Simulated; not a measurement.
# NbTe4: one candidate of a structure search, part 3 of 3

Aim: relax a trial structure of NbTe4 and see where it ends.

DFT PBE, scalar-relativistic, plane waves, PAW.

**6. Changing settings: eigensolver.kind davidson**

Contents of input.yaml:

```yaml
crystal:
  lattice:
    - [5.6714749947, 0.0, 0.0]
    - [0.0, 5.6714749947, 0.0]
    - [0.0, 0.0, 5.6714749947]
  atoms:
    - { symbol: Nb, position: [0.5, 0.5, 0.5], spin: 3.25 }
    - { symbol: Te, position: [0.5, 0.0, 0.0], spin: -0.24 }
    - { symbol: Te, position: [0.0, 0.5, 0.0], spin: -0.24 }
    - { symbol: Te, position: [0.0, 0.0, 0.5], spin: -0.24 }
    - { symbol: Te, position: [0.0, 0.0, 0.0] }
basis:
  ecutwfc: 420
kpoints:
  mp_grid: { grid: [8, 8, 8] }
hamiltonian:
  xc: pbe
scf:
  occupations: { method: gaussian, width: 0.1 }
  eigensolver: { kind: davidson }
output:
  forces: true
  eigenvalues: true
  stress: true
magnetization:
  spin_polarized: true
```

Launch:

```bash
$ dft run input.yaml --threads 1 --pin off --max-ram 2560MiB --backend cpu --events-out ev --progress --plain --runs-dir out
```

Log:

```text
Warning: RAYON_NUM_THREADS=1 ignored (pool sized by the plan → 1); use --threads N
Engine: dft, x86_64-unknown-linux-gnu
Pseudopotentials: kind: paw
Pseudopotential: Nb, paw, valence charge 13, recommended cutoff 420 eV (normal), Nb.paw
Pseudopotential: Te, paw, valence charge 16, recommended cutoff 420 eV (normal), Te.paw
Functional definition: PBE
  parameter kappa = 0.804
  parameter beta = 0.06672455060314922
  exchange = pbe_x(kappa = kappa, mu = beta*pi^2/3)
  correlation = pbe_c(beta = beta)
Crystal: 5 atoms, lattice volume = 182.427 Å³
Basis set: ecut = 420 eV, 3575 PW (Γ), exchange–correlation on 80×80×80 points (8 copies of the dense FFT grid, shifted against one another)
Bands: 49, of which v1, the nominal top of the filled ones, is band 39 counted from 1 (38 counted from 0)
Symmetry: 48 space group operations
Space group: Pm-3m (ITA 221), of the structure as read, at distance tolerance 5.7e-5 Å
Magnetic group: BNS 221.92 (UNI 1594), of the structure as read, at distance tolerance 5.7e-5 Å
k-points: 35 of 512
Non-local potential: Nb, projectors of the file, l = 0: 3, l = 1: 2, l = 2: 2, l = 3: 1
Non-local potential: Te, projectors of the file, l = 0: 2, l = 1: 2, l = 2: 2, l = 3: 2
PAW form: soft (Blöchl's): semilocal exchange-correlation on the pseudo side does not see the compensation charge
PAW one-centre angular grid: Nb, 590 points (default); XC on 64 Gauss nodes
PAW one-centre angular grid: Te, 590 points (default); XC on 64 Gauss nodes
Initial density: superposition of atomic densities (chi_scale 0.1, normalization cell, long waves kept (reshape's long-wave potential 0.01 eV rms))
Starting moments: Σ|m| = 3.97 μB on 4 of 5 sites
Initial wavefunctions: pseudopotential atomic-orbital guess
Functional: x = pbe(κ = 0.804, μ = 0.2195149727645171), c = pbe(β = 0.06672455060314922)
iter 1 solved again at ethr=1.76e-3 eV; its pass at ethr=1.00e-1 eV (dr2=1.36e0 eV) is discarded
SCF iter   1: F=—  HF=-32466.666790 eV  |F-HF|=—  |Δ(HF+E_count)|=         —  Δρ=9.67e-3 (↑9.67e-3 ↓8.86e-3)  dr2=1.32e0  dr2_m=3.75e-2  M=2.678 μB ∫|m|=4.390 μB  β_m=0.30  ethr=1.76e-3  ⟨swp⟩=7.8  Hψ=18081  notcnv=0
Mixer restart at iter 1: flushing history
preconditioner: auto → Kerker (q_TF=auto, 2.363 Å⁻¹)  [metal: Δε(μ)=0.001 eV  Ē_g=7.281 eV  σ=0.100 eV  W_gap=0.01  n_scr=32 (ndim 8)  ℏωp=14.8 eV  f_vac=0.015  D(μ)=4.69/eV (n_scr^D=26)]
spin=Collinear: Kerker preconditioning applied to the charge; magnetization (m = ρ↑ − ρ↓) channel mixes plain (no charge-response kernel on spin).
SCF iter   2: F=—  HF=-32466.565947 eV  |F-HF|=—  |Δ(HF+E_count)|=   1.01e-1  Δρ=6.95e-3 (↑6.70e-3 ↓6.95e-3)  dr2=7.76e-1  dr2_m=1.51e-2  M=2.584 μB ∫|m|=4.381 μB  β_m=0.65  ethr=1.71e-3  ⟨swp⟩=2.2  Hψ=6858  notcnv=0
SCF iter   3: F=—  HF=-32466.467363 eV  |F-HF|=—  |Δ(HF+E_count)|=   9.86e-2  Δρ=2.64e-3 (↑2.64e-3 ↓2.06e-3)  dr2=1.04e-1  dr2_m=1.09e-3  M=2.377 μB ∫|m|=4.377 μB  β_m=0.82  ethr=1.01e-3  ⟨swp⟩=4.8  Hψ=8140  notcnv=0  defer=54
SCF iter   4: F=—  HF=-32466.433646 eV  |F-HF|=—  |Δ(HF+E_count)|=   3.37e-2  Δρ=2.54e-3 (↑2.54e-3 ↓9.41e-4)  dr2=1.93e-2  dr2_m=3.52e-3  M=2.408 μB ∫|m|=4.500 μB  β_m=0.91  ethr=1.35e-4  ⟨swp⟩=4.4  Hψ=8663  notcnv=0  defer=13
SCF iter   5: F=—  HF=-32466.452430 eV  |F-HF|=—  |Δ(HF+E_count)|=   1.88e-2  Δρ=1.29e-3 (↑1.29e-3 ↓4.58e-4)  dr2=1.38e-2  dr2_m=6.13e-4  M=2.425 μB ∫|m|=4.521 μB  β_m=0.96  ethr=2.51e-5  ⟨swp⟩=3.1  Hψ=6954  notcnv=0  defer=4
SCF iter   6: F=—  HF=-32466.454078 eV  |F-HF|=—  |Δ(HF+E_count)|=   1.65e-3  Δρ=3.81e-4 (↑3.81e-4 ↓2.51e-4)  dr2=2.19e-3  dr2_m=3.76e-5  M=2.417 μB ∫|m|=4.505 μB  β_m=0.98  ethr=1.79e-5  ⟨swp⟩=2.9  Hψ=6440  notcnv=0  defer=5
SCF iter   7: F=—  HF=-32466.454173 eV  |F-HF|=—  |Δ(HF+E_count)|=   9.45e-5  Δρ=2.22e-4 (↑2.22e-4 ↓9.22e-5)  dr2=3.89e-4  dr2_m=1.49e-5  M=2.410 μB ∫|m|=4.484 μB  β_m=0.99  ethr=2.84e-6  ⟨swp⟩=3.5  Hψ=7064  notcnv=0  defer=3
SCF iter   8: F=—  HF=-32466.454266 eV  |F-HF|=—  |Δ(HF+E_count)|=   9.32e-5  Δρ=1.19e-4 (↑1.19e-4 ↓3.58e-5)  dr2=1.05e-4  dr2_m=4.73e-6  M=2.411 μB ∫|m|=4.484 μB  β_m=0.99  ethr=5.05e-7  ⟨swp⟩=3.1  Hψ=6528  notcnv=0  defer=1
iter 9 solved again at ethr=6.48e-9 eV; its pass at ethr=1.37e-7 eV (dr2=4.99e-6 eV) is discarded
SCF iter   9: F=—  HF=-32466.454274 eV  |F-HF|=—  |Δ(HF+E_count)|=   7.37e-6  Δρ=2.60e-5 (↑2.60e-5 ↓1.12e-5)  dr2=5.03e-6  dr2_m=2.38e-7  M=2.414 μB ∫|m|=4.487 μB  β_m=1.00  ethr=6.48e-9  ⟨swp⟩=3.2  Hψ=13640  notcnv=0
SCF iter  10: F=—  HF=-32466.454270 eV  |F-HF|=—  |Δ(HF+E_count)|=   3.55e-6  Δρ=4.29e-6 (↑4.29e-6 ↓3.70e-6)  dr2=1.98e-7  dr2_m=1.85e-9  M=2.413 μB ∫|m|=4.486 μB  β_m=1.00  ethr=6.48e-9  ⟨swp⟩=3.0  Hψ=6655  notcnv=0
SCF iter  11: F=—  HF=-32466.454270 eV  |F-HF|=—  |Δ(HF+E_count)|=   1.84e-7  Δρ=4.04e-6 (↑4.04e-6 ↓1.21e-6)  dr2=8.71e-8  dr2_m=7.29e-9  M=2.413 μB ∫|m|=4.487 μB  β_m=0.92  ethr=2.57e-10  ⟨swp⟩=3.7  Hψ=7408  notcnv=0
SCF iter  12: F=-32466.454270 eV  HF=-32466.454270 eV  |F-HF|=9.69e-9  |Δ(HF+E_count)|=   3.32e-9  Δρ=9.34e-7 (↑9.34e-7 ↓6.32e-7)  dr2=1.20e-8  dr2_m=1.69e-10  M=2.413 μB ∫|m|=4.487 μB  ethr=1.13e-10  ⟨swp⟩=3.0  Hψ=6481  notcnv=0
SCF 1 converged in 12 iterations: F = -32466.454270 eV  dr2 = 1.20e-8
  Residual-converged pass: ⟨swp⟩=2.9  Hψ=6347  notcnv=0  max |occ|·‖R‖ = 6.6e-6 eV (tolerance 6.7e-6 eV)  dr2=1.25e-8  dr2_m=1.72e-10  dr2_onsite=3.19e-10  max |Δocc| = 1.2e-8
the search or the solves at the SCF's close seem to have found levels that the self-consistency loop had missed (the run counts 5). By its estimate they hold under 1e-12 electrons; where the run keeps them, the occupations were computed again with them
SCF converged after 12 iterations
Magnetization: 2.4131 μB (39.7065 up, 37.2935 down)
Absolute magnetization: 4.4907 μB (∫|ρ↑−ρ↓|, with the PAW one-centre terms)
Spin contamination: 0.6742 ħ² per cell (⟨S²⟩ above its minimum at these occupations)
Per-site moments (μB) at R_I (Å): [(3.1084702286406243, 1.6542646015839522), (-0.21190074536326206, 1.169741717656875), (-0.2119007453632625, 1.169741717656875), (-0.2119007453632626, 1.169741717656875), (0.007237670073298849, 1.169741717656875)]
Free energy (F): -32466.454270 eV
Harris-Foulkes:  -32466.454270 eV  (|F-HF|=9.69e-9)
Internal energy: -32466.435868 eV  (E = F + TS)
E sigma→0 (E₀):  -32466.445069 eV
Entropy (-TS):   -0.018402 eV (-3.680 meV/atom)
Fermi energy:    7.634643 eV
--- Per-component energies (eV) ---
  E_band       = -1327.397644
  E_kinetic    = 1108.549186
  E_local      = -7134.084858  (includes V_loc(G=0)·N_el)
  E_nonlocal   = -1115.360738
  E_hartree    = 4031.228781
  E_xc         = -666.299864
  E_vxc        = -620.863525  (∫ρ·V_xc dr)
  E_paw        = -21724.079070  (= ΣΔE_a)
  E_vpaw       = -1628.093099  (= ΣTr[D̂ρ^β])
  E_aug_tail   = -0.000757  (compensation charges beyond the density's cutoff)
  E_ewald      = -6966.388548
  E_smearing   = -0.018402  (= −TS)
  E_closure    = -0.000000  (closes the sum)
  Σ components = -32466.454270   (vs F -32466.454270, Δ=0.00e0)
--- Forces (eV/Å), atoms counted from 1 ---
  atom   1  Nb     0.00000000    -0.00000000    -0.00000000
  atom   2  Te    -0.00000000    -0.00000000     0.00000000
  atom   3  Te     0.00000000     0.00000000     0.00000000
  atom   4  Te     0.00000000     0.00000000     0.00000000
  atom   5  Te    -0.00000000    -0.00000000    -0.00000000
  max |Σ_I F_I| component: 4.34e-29 eV/Å
--- Stress (GPa, compression-positive) ---
        0.000772       0.000000       0.000000
        0.000000       0.000772       0.000000
        0.000000       0.000000       0.000772
  P = ⅓ Tr σ = 0.0008 GPa (0.008 kbar)
--- Band table (eV; the first three rows and the last of 70) ---
  k-point 0 ↑: bands = ["-48.4539", "-30.3047", "-30.3047", "-30.2766", "-30.2766", "-30.2766", "-29.1737", "-29.1513", "-29.1513", "-29.0999", "-29.0999", "-29.0999", "-29.0958", "-29.0958", "-29.0958", "-28.9219", "-28.9219", "-28.9204", "-28.9204", "-28.9204", "-28.9193", "-24.6096", "-24.6096", "-24.6096", "-6.3872", "-2.5630", "-2.5630", "-0.6268", "1.4935", "1.4935", "1.4935", "6.5739", "6.5739", "6.5739", "6.7965", "6.7965", "6.7965", "7.0071", "7.0071", "7.1433", "7.1433", "7.1433", "7.3467", "11.6970", "11.6970", "11.6970", "12.6231", "12.6231", "12.6231"]
  k-point 1 ↑: bands = ["-48.4539", "-30.3047", "-30.3032", "-30.2766", "-30.2765", "-30.2765", "-29.1735", "-29.1531", "-29.1513", "-29.0999", "-29.0998", "-29.0998", "-29.0960", "-29.0960", "-29.0958", "-28.9219", "-28.9218", "-28.9204", "-28.9204", "-28.9204", "-28.9193", "-24.6097", "-24.6096", "-24.6096", "-6.3513", "-2.6861", "-2.5600", "-0.8197", "1.5124", "1.5124", "1.9955", "6.1829", "6.4588", "6.4927", "6.4927", "6.5760", "6.5760", "7.0360", "7.1484", "7.3426", "7.3817", "7.3817", "7.8510", "11.6854", "11.7946", "11.9166", "11.9166", "12.6739", "12.6739"]
  k-point 2 ↑: bands = ["-48.4539", "-30.3047", "-30.2998", "-30.2766", "-30.2762", "-30.2762", "-29.1728", "-29.1577", "-29.1513", "-29.0999", "-29.0995", "-29.0995", "-29.0966", "-29.0966", "-29.0958", "-28.9219", "-28.9216", "-28.9204", "-28.9204", "-28.9204", "-28.9196", "-24.6097", "-24.6096", "-24.6096", "-6.2570", "-3.0001", "-2.5528", "-1.0596", "1.5594", "1.5594", "3.0938", "5.7311", "6.1035", "6.2337", "6.2337", "6.3659", "6.3659", "7.1048", "7.1607", "7.6896", "7.7283", "7.7283", "8.6350", "10.1835", "11.6567", "12.0124", "12.2350", "12.2350", "13.0248"]
  k-point 34 ↓: bands = ["-46.7862", "-30.2892", "-30.2892", "-30.2738", "-30.2738", "-30.2738", "-29.1979", "-29.1979", "-29.1979", "-29.1356", "-29.1356", "-29.1356", "-29.1347", "-29.1347", "-29.1347", "-28.9771", "-28.9771", "-28.9771", "-28.9761", "-28.9748", "-28.9748", "-22.7001", "-22.7001", "-22.7001", "-5.3093", "-3.6093", "-3.6093", "-3.6093", "4.2625", "4.2625", "4.2625", "6.1019", "6.1019", "6.2544", "6.2544", "6.2544", "7.7613", "7.7613", "7.7613", "8.0120", "8.4120", "9.2302", "9.2302", "9.2302", "9.5633", "9.5633", "14.2446", "14.2446", "14.2446"]
```

It took 1.8 min on 1 thread of Intel Xeon at 2.50GHz (Skylake/Cascade Lake), shared host; peak memory 0.71 GiB.

```
    run     ending  energy change  pressure (GPa)  gap (eV)  abs. moment (μB)  force (eV/Å)  cycles     time
 step 5  converged              0             0.0      0.00              4.49          0.00       -  5.1 min
variant  converged   0.0 meV/atom             0.0      0.00              4.49          0.00      12  1.8 min
```

Same state: the changed solver leaves the energy within 0.5 meV/atom.

**7. Outcome**

This closing draws on all 3 parts. Changes of volume or cell count from the first structure of part 1.

| quantity | value |
| --- | --- |
| symmetry at the end (tolerance 0.05 Å) | space group Pm-3m (No. 221) |
| conventional cell | a = 5.671 Å, b = 5.671 Å, c = 5.671 Å, α = 90.00°, β = 90.00°, γ = 90.00° |
| volume | 36.49 Å³/atom |
| energy over the elements | +1.13 eV/atom |
| gap on the mesh | none (metal) |
| total moment | 2.41 μB/cell |

The space group Pm-3m (No. 221) is kept, and the volume per atom grows by 21.0 % from the first guess. With a positive formation energy it can't be a ground state. No finished test with a distortion of lower symmetry is shown, so the end may be a saddle point. The runs treat Te without spin-orbit coupling. Other magnetic orders were not searched.
